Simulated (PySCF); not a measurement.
# CH8NPSSi: core binding energies at several levels of theory, part 4 of 4

PySCF 2.14.0. Atoms count from 0. Earlier steps stand in the parts before.

## (9) Core-electron binding energies: SCAN, X2C

The job: settings as JSON, then the geometry in Å.

```
{"job": {"kind": "xps", "basis": "def2-TZVP"}, "charge": 0, "multiplicity": 1}
C     -1.898084    -0.977732    -0.455391
S     -0.704596    -0.491382    -1.746265
Si     0.752149     0.469170    -0.510980
N      0.018835     1.709780     0.440198
P      1.573417    -1.015088     0.990474
H     -2.855709    -1.177375    -0.953888
H     -2.026694    -0.159727     0.267208
H     -1.565652    -1.885215     0.067327
H      1.775375     0.930169    -1.500213
H      0.311050     1.887918     1.393561
H     -0.378728     2.534668     0.004888
H      2.645404    -0.164013     1.409262
H      2.364959    -1.675041     0.002779
```

Method: delta-SCF UKS SCAN, def2-TZVP on the ionised atom, pcseg-1 elsewhere, spin-free X2C.

The program printed:

```text
ground state, core basis on atom 0 (C), 139 functions
  cycle   1  E = -1128.93805105  |g| = 5.25e-01
  cycle   2  E = -1128.85375766  |g| = 7.80e-01
  cycle   3  E = -1129.00566100  |g| = 8.69e-02
  cycle   4  E = -1129.00791279  |g| = 2.68e-02
  cycle   5  E = -1129.00809747  |g| = 1.14e-02
  cycle   6  E = -1129.00814110  |g| = 2.46e-03
  cycle   7  E = -1129.00813981  |g| = 1.10e-03
  cycle   8  E = -1129.00814150  |g| = 2.65e-04
  E(ground) = -1129.08274190 Eh
hole in C 1s of atom 0
  cycle   1  E = -1117.73731090  |g| = 1.47e+00
  cycle   2  E = -1115.72561570  |g| = 2.10e+00
  cycle   3  E = -1117.94028436  |g| = 7.03e-01
  cycle   4  E = -1118.23166400  |g| = 3.30e-01
  cycle   5  E = -1118.28643369  |g| = 1.30e-01
  cycle   6  E = -1118.29425821  |g| = 4.76e-02
  cycle   7  E = -1118.29540419  |g| = 1.03e-02
  cycle   8  E = -1118.29547294  |g| = 4.09e-03
  cycle   9  E = -1118.29549290  |g| = 1.74e-03
  cycle  10  E = -1118.29549891  |g| = 8.41e-04
  cycle  11  E = -1118.29549969  |g| = 3.71e-04
  E(ion) = -1118.37074547 Eh   <S^2> = 0.7739   hole on atom = 1.000   binding energy = 291.488 eV
ground state, core basis on atom 1 (S), 141 functions
  cycle   1  E = -1129.02549716  |g| = 5.04e-02
  cycle   2  E = -1129.02462866  |g| = 7.10e-02
  cycle   3  E = -1129.02617448  |g| = 8.70e-03
  cycle   4  E = -1129.02618524  |g| = 3.47e-03
  cycle   5  E = -1129.02618634  |g| = 7.76e-04
  cycle   6  E = -1129.02618736  |g| = 2.15e-04
  E(ground) = -1129.08778238 Eh
hole in S 1s of atom 1
  cycle   1  E = -1036.78455961  |g| = 3.45e+00
  cycle   2  E = -1035.13730443  |g| = 2.25e+00
  cycle   3  E = -1028.58294992  |g| = 2.63e+00
  cycle   4  E = -1037.83947470  |g| = 2.46e-01
  cycle   5  E = -1037.84258056  |g| = 2.32e-01
  cycle   6  E = -1037.87374689  |g| = 5.13e-02
  cycle   7  E = -1037.87517961  |g| = 2.43e-02
  cycle   8  E = -1037.87548016  |g| = 8.60e-03
  cycle   9  E = -1037.87551190  |g| = 3.72e-03
  cycle  10  E = -1037.87551914  |g| = 5.27e-04
  cycle  11  E = -1037.87551949  |g| = 1.80e-04
  E(ion) = -1037.93114968 Eh   <S^2> = 0.7514   hole on atom = 1.000   binding energy = 2480.498 eV
hole in S 2p of atom 1
  cycle   1  E = -1122.35500546  |g| = 1.47e+00
  cycle   2  E = -1120.50176968  |g| = 1.75e+00
  cycle   3  E = -1122.28627481  |g| = 8.23e-01
  cycle   4  E = -1122.78089464  |g| = 1.44e-01
  cycle   5  E = -1122.78810079  |g| = 1.25e-01
  cycle   6  E = -1122.79699768  |g| = 2.62e-02
  cycle   7  E = -1122.79736318  |g| = 1.12e-02
  cycle   8  E = -1122.79745034  |g| = 2.45e-03
  cycle   9  E = -1122.79745161  |g| = 1.41e-03
  cycle  10  E = -1122.79745427  |g| = 4.46e-04
  E(ion) = -1122.86668405 Eh   <S^2> = 0.7533   hole on atom = 1.001   binding energy = 169.285 eV
  2p3/2 = 169.031 eV   2p1/2 = 170.251 eV
ground state, core basis on atom 2 (Si), 141 functions
  cycle   1  E = -1129.04215382  |g| = 5.54e-02
  cycle   2  E = -1129.04170657  |g| = 6.00e-02
  cycle   3  E = -1129.04259350  |g| = 1.45e-02
  cycle   4  E = -1129.04266312  |g| = 2.03e-03
  cycle   5  E = -1129.04266287  |g| = 8.82e-04
  cycle   6  E = -1129.04266341  |g| = 2.15e-04
  E(ground) = -1129.07608372 Eh
hole in Si 1s of atom 2
  cycle   1  E = -1060.07081263  |g| = 2.96e+00
  cycle   2  E = -1059.32381992  |g| = 2.12e+00
  cycle   3  E = -1060.09365396  |g| = 1.09e+00
  cycle   4  E = -1060.97516784  |g| = 2.57e-01
  cycle   5  E = -1061.01668032  |g| = 9.11e-02
  cycle   6  E = -1061.02028448  |g| = 4.76e-02
  cycle   7  E = -1061.02145623  |g| = 1.12e-02
  cycle   8  E = -1061.02151656  |g| = 4.56e-03
  cycle   9  E = -1061.02152839  |g| = 1.32e-03
  cycle  10  E = -1061.02153073  |g| = 4.43e-04
  E(ion) = -1061.06422399 Eh   <S^2> = 0.7523   hole on atom = 1.000   binding energy = 1850.697 eV
hole in Si 2p of atom 2
  cycle   1  E = -1124.75056259  |g| = 1.19e+00
  cycle   2  E = -1124.01989623  |g| = 1.46e+00
  cycle   3  E = -1124.90405470  |g| = 4.98e-01
  cycle   4  E = -1125.07226534  |g| = 1.32e-01
  cycle   5  E = -1125.08122763  |g| = 6.44e-02
  cycle   6  E = -1125.08378587  |g| = 1.76e-02
  cycle   7  E = -1125.08394676  |g| = 5.14e-03
  cycle   8  E = -1125.08395907  |g| = 1.80e-03
  cycle   9  E = -1125.08396201  |g| = 4.20e-04
  E(ion) = -1125.13040499 Eh   <S^2> = 0.7516   hole on atom = 1.003   binding energy = 107.367 eV
  2p3/2 = 107.184 eV   2p1/2 = 107.796 eV
ground state, core basis on atom 3 (N), 139 functions
  cycle   1  E = -1129.02041644  |g| = 2.34e-02
  cycle   2  E = -1129.02038095  |g| = 2.35e-02
  cycle   3  E = -1129.02052394  |g| = 6.27e-03
  cycle   4  E = -1129.02053236  |g| = 1.64e-03
  cycle   5  E = -1129.02053472  |g| = 5.78e-04
  cycle   6  E = -1129.02053473  |g| = 1.13e-04
  E(ground) = -1129.09367783 Eh
hole in N 1s of atom 3
  cycle   1  E = -1113.44263927  |g| = 1.80e+00
  cycle   2  E = -1111.68450694  |g| = 2.20e+00
  cycle   3  E = -1113.82175801  |g| = 6.90e-01
  cycle   4  E = -1114.04146178  |g| = 3.52e-01
  cycle   5  E = -1114.11834673  |g| = 1.22e-01
  cycle   6  E = -1114.12641035  |g| = 3.03e-02
  cycle   7  E = -1114.12700801  |g| = 9.63e-03
  cycle   8  E = -1114.12707427  |g| = 2.49e-03
  cycle   9  E = -1114.12707896  |g| = 1.03e-03
  cycle  10  E = -1114.12707896  |g| = 5.54e-04
  cycle  11  E = -1114.12707932  |g| = 2.03e-04
  E(ion) = -1114.19913628 Eh   <S^2> = 0.7633   hole on atom = 1.000   binding energy = 405.301 eV
ground state, core basis on atom 4 (P), 141 functions
  cycle   1  E = -1129.02542006  |g| = 4.39e-02
  cycle   2  E = -1129.02488269  |g| = 5.77e-02
  cycle   3  E = -1129.02611726  |g| = 7.35e-03
  cycle   4  E = -1129.02612837  |g| = 3.50e-03
  cycle   5  E = -1129.02613170  |g| = 5.27e-04
  cycle   6  E = -1129.02613112  |g| = 2.00e-04
  E(ground) = -1129.07155877 Eh
hole in P 1s of atom 4
  cycle   1  E = -1048.84991336  |g| = 3.19e+00
  cycle   2  E = -1045.08475190  |g| = 2.60e+00
  cycle   3  E = -1038.67871191  |g| = 2.86e+00
  cycle   4  E = -1049.73825316  |g| = 4.66e-01
  cycle   5  E = -1049.78181666  |g| = 4.09e-01
  cycle   6  E = -1049.87044657  |g| = 8.26e-02
  cycle   7  E = -1049.87290789  |g| = 4.61e-02
  cycle   8  E = -1049.87422411  |g| = 1.41e-02
  cycle   9  E = -1049.87435016  |g| = 3.75e-03
  cycle  10  E = -1049.87436018  |g| = 1.13e-03
  cycle  11  E = -1049.87436067  |g| = 5.21e-04
  cycle  12  E = -1049.87435984  |g| = 2.39e-04
  E(ion) = -1049.92139882 Eh   <S^2> = 0.7521   hole on atom = 1.000   binding energy = 2153.786 eV
hole in P 2p of atom 4
  cycle   1  E = -1123.60198993  |g| = 1.33e+00
  cycle   2  E = -1120.11894514  |g| = 2.16e+00
  cycle   3  E = -1123.44540479  |g| = 8.58e-01
  cycle   4  E = -1123.97098947  |g| = 1.49e-01
  cycle   5  E = -1123.97729039  |g| = 1.33e-01
  cycle   6  E = -1123.98631370  |g| = 4.60e-02
  cycle   7  E = -1123.98749903  |g| = 1.41e-02
  cycle   8  E = -1123.98763135  |g| = 4.28e-03
  cycle   9  E = -1123.98764253  |g| = 1.84e-03
  cycle  10  E = -1123.98764444  |g| = 8.61e-04
  cycle  11  E = -1123.98764684  |g| = 4.56e-04
  E(ion) = -1124.04568527 Eh   <S^2> = 0.7537   hole on atom = 1.002   binding energy = 136.761 eV
  2p3/2 = 136.539 eV   2p1/2 = 137.413 eV
```

It took 48 s on 1 thread of Arm Neoverse V1, shared host; peak memory 0.56 GiB.

Binding energies by hole, beside the orbital energy of the ground state; the difference holds orbital relaxation and, for a density functional, its self-interaction error:

| hole | stands for | environment | ΔSCF (eV; 2p as the shell's mean) | −ε (eV) | ⟨S²⟩ |
| --- | --- | --- | --- | --- | --- |
| C1s on C0 | C0 | methyl carbon bonded to S | 291.49 | 274.3 | 0.774 |
| S1s on S1 | S1 | sulfur bonded to C, Si | 2480.50 | 2415.7 | 0.751 |
| S2p on S1 | S1 | sulfur bonded to C, Si | 169.44 | 157.9 | 0.753 |
| Si1s on Si2 | Si2 | silicon bonded to N, P, S, H | 1850.70 | 1795.0 | 0.752 |
| Si2p on Si2 | Si2 | silicon bonded to N, P, S, H | 107.39 | 96.9 | 0.752 |
| N1s on N3 | N3 | nitrogen bonded to Si, 2 H | 405.30 | 385.7 | 0.763 |
| P1s on P4 | P4 | phosphorus bonded to Si, 2 H | 2153.79 | 2093.7 | 0.752 |
| P2p on P4 | P4 | phosphorus bonded to Si, 2 H | 136.83 | 125.8 | 0.754 |

With the spin-orbit splitting: S1 2p3/2 169.03, 2p1/2 170.25 eV; Si2 2p3/2 107.18, 2p1/2 107.80 eV; P4 2p3/2 136.54, 2p1/2 137.41 eV. The table gives each 2p level as the mean over the whole 2p shell (two parts 2p3/2, one part 2p1/2), which differs a little from the single hole in the log.

## (10) Core-electron binding energies: SCAN, non-relativistic

The job, as its differences from that of step 9:

```diff
@@ -1,2 +1,2 @@
-{"job": {"kind": "xps", "basis": "def2-TZVP"}, "charge": 0, "multiplicity": 1}
+{"job": {"kind": "xps", "x2c": false}, "charge": 0, "multiplicity": 1}
 C     -1.898084    -0.977732    -0.455391
```

Level: delta-SCF UKS SCAN, pcX-2 on the ionised atom, pcseg-1 elsewhere, non-relativistic.

The program printed:

```text
ground state, core basis on atom 0 (C), 153 functions
  cycle   1  E = -1126.63503120  |g| = 5.24e-01
  cycle   2  E = -1126.55240880  |g| = 7.74e-01
  cycle   3  E = -1126.70066524  |g| = 8.74e-02
  cycle   4  E = -1126.70286052  |g| = 2.98e-02
  cycle   5  E = -1126.70309872  |g| = 1.18e-02
  cycle   6  E = -1126.70314289  |g| = 2.52e-03
  cycle   7  E = -1126.70314349  |g| = 1.12e-03
  cycle   8  E = -1126.70314406  |g| = 2.77e-04
  E(ground) = -1126.77807619 Eh
hole in C 1s of atom 0
  cycle   1  E = -1115.43441691  |g| = 1.50e+00
  cycle   2  E = -1113.36791238  |g| = 2.27e+00
  cycle   3  E = -1115.70927459  |g| = 6.46e-01
  cycle   4  E = -1115.93861051  |g| = 3.38e-01
  cycle   5  E = -1116.00121579  |g| = 1.22e-01
  cycle   6  E = -1116.00735263  |g| = 4.68e-02
  cycle   7  E = -1116.00842571  |g| = 1.22e-02
  cycle   8  E = -1116.00850928  |g| = 4.39e-03
  cycle   9  E = -1116.00852737  |g| = 1.82e-03
  cycle  10  E = -1116.00853421  |g| = 8.42e-04
  cycle  11  E = -1116.00853435  |g| = 4.53e-04
  E(ion) = -1116.08440455 Eh   <S^2> = 0.7756   hole on atom = 1.000   binding energy = 290.990 eV
ground state, core basis on atom 1 (S), 164 functions
  cycle   1  E = -1126.73219621  |g| = 5.10e-02
  cycle   2  E = -1126.73167275  |g| = 6.22e-02
  cycle   3  E = -1126.73257352  |g| = 9.75e-03
  cycle   4  E = -1126.73260061  |g| = 3.80e-03
  cycle   5  E = -1126.73260183  |g| = 1.17e-03
  cycle   6  E = -1126.73260128  |g| = 1.77e-04
  E(ground) = -1126.79495005 Eh
hole in S 1s of atom 1
  cycle   1  E = -1034.80428431  |g| = 5.04e+00
  cycle   2  E = -1033.26235859  |g| = 2.57e+00
  cycle   3  E = -1022.48201365  |g| = 2.98e+00
  cycle   4  E = -1035.98486805  |g| = 2.29e-01
  cycle   5  E = -1035.98599754  |g| = 2.33e-01
  cycle   6  E = -1036.01869066  |g| = 7.13e-02
  cycle   7  E = -1036.02102970  |g| = 1.58e-02
  cycle   8  E = -1036.02115615  |g| = 5.65e-03
  cycle   9  E = -1036.02117508  |g| = 1.65e-03
  cycle  10  E = -1036.02117560  |g| = 4.17e-04
  E(ion) = -1036.07462443 Eh   <S^2> = 0.7516   hole on atom = 1.000   binding energy = 2468.626 eV
hole in S 2p of atom 1
  cycle   1  E = -1120.06958555  |g| = 1.53e+00
  cycle   2  E = -1118.27655810  |g| = 1.80e+00
  cycle   3  E = -1120.02213972  |g| = 8.20e-01
  cycle   4  E = -1120.50564683  |g| = 1.42e-01
  cycle   5  E = -1120.51180139  |g| = 1.21e-01
  cycle   6  E = -1120.51957452  |g| = 2.94e-02
  cycle   7  E = -1120.51999483  |g| = 1.28e-02
  cycle   8  E = -1120.52010266  |g| = 2.80e-03
  cycle   9  E = -1120.52010613  |g| = 1.65e-03
  cycle  10  E = -1120.52010840  |g| = 5.16e-04
  cycle  11  E = -1120.52010887  |g| = 2.48e-04
  E(ion) = -1120.58923500 Eh   <S^2> = 0.7534   hole on atom = 1.001   binding energy = 168.866 eV
  2p3/2 = 168.608 eV   2p1/2 = 169.834 eV
ground state, core basis on atom 2 (Si), 164 functions
  cycle   1  E = -1126.74597902  |g| = 3.25e-02
  cycle   2  E = -1126.74586140  |g| = 3.18e-02
  cycle   3  E = -1126.74612083  |g| = 9.59e-03
  cycle   4  E = -1126.74614743  |g| = 2.83e-03
  cycle   5  E = -1126.74614993  |g| = 6.44e-04
  cycle   6  E = -1126.74614934  |g| = 9.48e-05
  E(ground) = -1126.78062866 Eh
hole in Si 1s of atom 2
  cycle   1  E = -1057.95980700  |g| = 4.32e+00
  cycle   2  E = -1057.23668680  |g| = 2.49e+00
  cycle   3  E = -1057.83035593  |g| = 1.26e+00
  cycle   4  E = -1058.90694373  |g| = 4.19e-01
  cycle   5  E = -1059.01744394  |g| = 1.22e-01
  cycle   6  E = -1059.02164766  |g| = 8.63e-02
  cycle   7  E = -1059.02551005  |g| = 1.71e-02
  cycle   8  E = -1059.02565478  |g| = 6.28e-03
  cycle   9  E = -1059.02567280  |g| = 2.36e-03
  cycle  10  E = -1059.02567649  |g| = 5.99e-04
  cycle  11  E = -1059.02567699  |g| = 3.30e-04
  E(ion) = -1059.06816363 Eh   <S^2> = 0.7526   hole on atom = 1.000   binding energy = 1842.550 eV
hole in Si 2p of atom 2
  cycle   1  E = -1122.45561086  |g| = 1.24e+00
  cycle   2  E = -1121.74988512  |g| = 1.51e+00
  cycle   3  E = -1122.63205255  |g| = 4.77e-01
  cycle   4  E = -1122.78044988  |g| = 1.44e-01
  cycle   5  E = -1122.79126958  |g| = 6.72e-02
  cycle   6  E = -1122.79395306  |g| = 1.98e-02
  cycle   7  E = -1122.79414509  |g| = 7.00e-03
  cycle   8  E = -1122.79416779  |g| = 2.16e-03
  cycle   9  E = -1122.79416926  |g| = 4.96e-04
  E(ion) = -1122.84041886 Eh   <S^2> = 0.7518   hole on atom = 1.003   binding energy = 107.219 eV
  2p3/2 = 107.034 eV   2p1/2 = 107.651 eV
ground state, core basis on atom 3 (N), 153 functions
  cycle   1  E = -1126.71663104  |g| = 4.87e-02
  cycle   2  E = -1126.71654583  |g| = 2.82e-02
  cycle   3  E = -1126.71662024  |g| = 2.25e-02
  cycle   4  E = -1126.71673578  |g| = 2.97e-03
  cycle   5  E = -1126.71673802  |g| = 7.48e-04
  cycle   6  E = -1126.71673654  |g| = 1.11e-04
  E(ground) = -1126.79014826 Eh
hole in N 1s of atom 3
  cycle   1  E = -1111.14523339  |g| = 1.86e+00
  cycle   2  E = -1109.33618628  |g| = 2.40e+00
  cycle   3  E = -1111.59567480  |g| = 6.28e-01
  cycle   4  E = -1111.73388495  |g| = 4.07e-01
  cycle   5  E = -1111.84327001  |g| = 1.12e-01
  cycle   6  E = -1111.84991491  |g| = 3.20e-02
  cycle   7  E = -1111.85059296  |g| = 1.03e-02
  cycle   8  E = -1111.85066588  |g| = 2.98e-03
  cycle   9  E = -1111.85067255  |g| = 1.36e-03
  cycle  10  E = -1111.85067468  |g| = 6.26e-04
  cycle  11  E = -1111.85067267  |g| = 2.02e-04
  E(ion) = -1111.92314970 Eh   <S^2> = 0.7644   hole on atom = 1.000   binding energy = 404.552 eV
ground state, core basis on atom 4 (P), 164 functions
  cycle   1  E = -1126.73238568  |g| = 4.96e-02
  cycle   2  E = -1126.73211708  |g| = 5.27e-02
  cycle   3  E = -1126.73276595  |g| = 7.68e-03
  cycle   4  E = -1126.73278093  |g| = 3.87e-03
  cycle   5  E = -1126.73278457  |g| = 9.33e-04
  cycle   6  E = -1126.73278275  |g| = 1.48e-04
  E(ground) = -1126.77873808 Eh
hole in P 1s of atom 4
  cycle   1  E = -1046.80093556  |g| = 4.68e+00
  cycle   2  E = -1043.12204364  |g| = 2.92e+00
  cycle   3  E = -1032.65935034  |g| = 3.16e+00
  cycle   4  E = -1047.85282911  |g| = 4.08e-01
  cycle   5  E = -1047.87203221  |g| = 3.74e-01
  cycle   6  E = -1047.94273849  |g| = 8.24e-02
  cycle   7  E = -1047.94622420  |g| = 2.76e-02
  cycle   8  E = -1047.94665306  |g| = 9.93e-03
  cycle   9  E = -1047.94671319  |g| = 3.56e-03
  cycle  10  E = -1047.94671920  |g| = 1.35e-03
  cycle  11  E = -1047.94672163  |g| = 5.41e-04
  cycle  12  E = -1047.94672022  |g| = 2.42e-04
  E(ion) = -1047.99299504 Eh   <S^2> = 0.7522   hole on atom = 1.000   binding energy = 2143.869 eV
hole in P 2p of atom 4
  cycle   1  E = -1121.31375148  |g| = 1.38e+00
  cycle   2  E = -1118.29939197  |g| = 2.15e+00
  cycle   3  E = -1121.21006702  |g| = 8.14e-01
  cycle   4  E = -1121.69416415  |g| = 1.48e-01
  cycle   5  E = -1121.69899116  |g| = 1.13e-01
  cycle   6  E = -1121.70514879  |g| = 4.40e-02
  cycle   7  E = -1121.70608036  |g| = 1.61e-02
  cycle   8  E = -1121.70624196  |g| = 5.21e-03
  cycle   9  E = -1121.70626038  |g| = 2.08e-03
  cycle  10  E = -1121.70626143  |g| = 8.64e-04
  cycle  11  E = -1121.70626317  |g| = 5.27e-04
  cycle  12  E = -1121.70626381  |g| = 1.88e-04
  E(ion) = -1121.76374419 Eh   <S^2> = 0.7540   hole on atom = 1.002   binding energy = 136.465 eV
  2p3/2 = 136.238 eV   2p1/2 = 137.117 eV
```

Run time: 50 s. Hardware: 1 thread of Arm Neoverse V1, shared host; peak memory 0.56 GiB.

The holes in one table. −ε is the ground-state orbital energy:

| hole | stands for | environment | ΔSCF (eV; 2p as the shell's mean) | −ε (eV) | ⟨S²⟩ |
| --- | --- | --- | --- | --- | --- |
| C1s on C0 | C0 | methyl carbon bonded to S | 290.99 | 274.3 | 0.776 |
| S1s on S1 | S1 | sulfur bonded to C, Si | 2468.63 | 2407.1 | 0.752 |
| S2p on S1 | S1 | sulfur bonded to C, Si | 169.02 | 157.7 | 0.753 |
| Si1s on Si2 | Si2 | silicon bonded to N, P, S, H | 1842.55 | 1790.0 | 0.753 |
| Si2p on Si2 | Si2 | silicon bonded to N, P, S, H | 107.24 | 96.9 | 0.752 |
| N1s on N3 | N3 | nitrogen bonded to Si, 2 H | 404.55 | 385.6 | 0.764 |
| P1s on P4 | P4 | phosphorus bonded to Si, 2 H | 2143.87 | 2087.0 | 0.752 |
| P2p on P4 | P4 | phosphorus bonded to Si, 2 H | 136.53 | 125.7 | 0.754 |

With the spin-orbit splitting: S1 2p3/2 168.61, 2p1/2 169.83 eV; Si2 2p3/2 107.03, 2p1/2 107.65 eV; P4 2p3/2 136.24, 2p1/2 137.12 eV. The table gives each 2p level as the mean over the whole 2p shell (two parts 2p3/2, one part 2p1/2), which differs a little from the single hole in the log.

## (11) What came out

What follows sums up all 4 parts.

```
                                           quantity                 value
                                        point group                    C1
               rotational constants (main isotopes)  2.98, 1.61, 1.36 GHz
                   C1s binding energies, SCAN/pcX-2          C0 291.09 eV
                   S1s binding energies, SCAN/pcX-2         S1 2476.35 eV
                   S2p binding energies, SCAN/pcX-2          S1 168.99 eV
                  Si1s binding energies, SCAN/pcX-2        Si2 1846.89 eV
                  Si2p binding energies, SCAN/pcX-2         Si2 107.19 eV
                   N1s binding energies, SCAN/pcX-2          N3 404.76 eV
                   P1s binding energies, SCAN/pcX-2         P4 2149.71 eV
                   P2p binding energies, SCAN/pcX-2          P4 136.48 eV
                  C1s binding energies, B3LYP/pcX-2          C0 291.12 eV
                  S1s binding energies, B3LYP/pcX-2         S1 2474.21 eV
                  S2p binding energies, B3LYP/pcX-2          S1 168.66 eV
                 Si1s binding energies, B3LYP/pcX-2        Si2 1845.51 eV
                 Si2p binding energies, B3LYP/pcX-2         Si2 107.15 eV
                  N1s binding energies, B3LYP/pcX-2          N3 404.67 eV
                  P1s binding energies, B3LYP/pcX-2         P4 2147.98 eV
                  P2p binding energies, B3LYP/pcX-2          P4 136.31 eV
                   C1s binding energies, PBE0/pcX-2          C0 290.61 eV
                   S1s binding energies, PBE0/pcX-2         S1 2473.63 eV
                   S2p binding energies, PBE0/pcX-2          S1 168.51 eV
                  Si1s binding energies, PBE0/pcX-2        Si2 1844.74 eV
                  Si2p binding energies, PBE0/pcX-2         Si2 106.87 eV
                   N1s binding energies, PBE0/pcX-2          N3 404.21 eV
                   P1s binding energies, PBE0/pcX-2         P4 2147.28 eV
                   P2p binding energies, PBE0/pcX-2          P4 136.09 eV
                    C1s binding energies, PBE/pcX-2          C0 290.19 eV
                    S1s binding energies, PBE/pcX-2         S1 2472.28 eV
                    S2p binding energies, PBE/pcX-2          S1 168.12 eV
                   Si1s binding energies, PBE/pcX-2        Si2 1843.50 eV
                   Si2p binding energies, PBE/pcX-2         Si2 106.46 eV
                    N1s binding energies, PBE/pcX-2          N3 403.84 eV
                    P1s binding energies, PBE/pcX-2         P4 2145.99 eV
                    P2p binding energies, PBE/pcX-2          P4 135.69 eV
                     C1s binding energies, HF/pcX-2          C0 290.97 eV
                     S1s binding energies, HF/pcX-2         S1 2477.17 eV
                     S2p binding energies, HF/pcX-2          S1 168.32 eV
                    Si1s binding energies, HF/pcX-2        Si2 1847.93 eV
                    Si2p binding energies, HF/pcX-2         Si2 106.79 eV
                     N1s binding energies, HF/pcX-2          N3 404.44 eV
                     P1s binding energies, HF/pcX-2         P4 2150.73 eV
                     P2p binding energies, HF/pcX-2          P4 136.01 eV
                   C1s binding energies, SCAN/pcX-1          C0 291.09 eV
                   S1s binding energies, SCAN/pcX-1         S1 2476.37 eV
                   S2p binding energies, SCAN/pcX-1          S1 169.11 eV
                  Si1s binding energies, SCAN/pcX-1        Si2 1847.01 eV
                  Si2p binding energies, SCAN/pcX-1         Si2 107.42 eV
                   N1s binding energies, SCAN/pcX-1          N3 404.79 eV
                   P1s binding energies, SCAN/pcX-1         P4 2149.75 eV
                   P2p binding energies, SCAN/pcX-1          P4 136.62 eV
               C1s binding energies, SCAN/def2-TZVP          C0 291.49 eV
               S1s binding energies, SCAN/def2-TZVP         S1 2480.50 eV
               S2p binding energies, SCAN/def2-TZVP          S1 169.44 eV
              Si1s binding energies, SCAN/def2-TZVP        Si2 1850.70 eV
              Si2p binding energies, SCAN/def2-TZVP         Si2 107.39 eV
               N1s binding energies, SCAN/def2-TZVP          N3 405.30 eV
               P1s binding energies, SCAN/def2-TZVP         P4 2153.79 eV
               P2p binding energies, SCAN/def2-TZVP          P4 136.83 eV
 C1s binding energies, SCAN/pcX-2, non-relativistic          C0 290.99 eV
 S1s binding energies, SCAN/pcX-2, non-relativistic         S1 2468.63 eV
 S2p binding energies, SCAN/pcX-2, non-relativistic          S1 169.02 eV
Si1s binding energies, SCAN/pcX-2, non-relativistic        Si2 1842.55 eV
Si2p binding energies, SCAN/pcX-2, non-relativistic         Si2 107.24 eV
 N1s binding energies, SCAN/pcX-2, non-relativistic          N3 404.55 eV
 P1s binding energies, SCAN/pcX-2, non-relativistic         P4 2143.87 eV
 P2p binding energies, SCAN/pcX-2, non-relativistic          P4 136.53 eV
```

Over 9 steps the energy fell by 0.214 eV; of the close pairs, P4–H12 changed most, 1.363 to 1.427 Å. No frequency check was run at this level, so the end point may be a saddle.
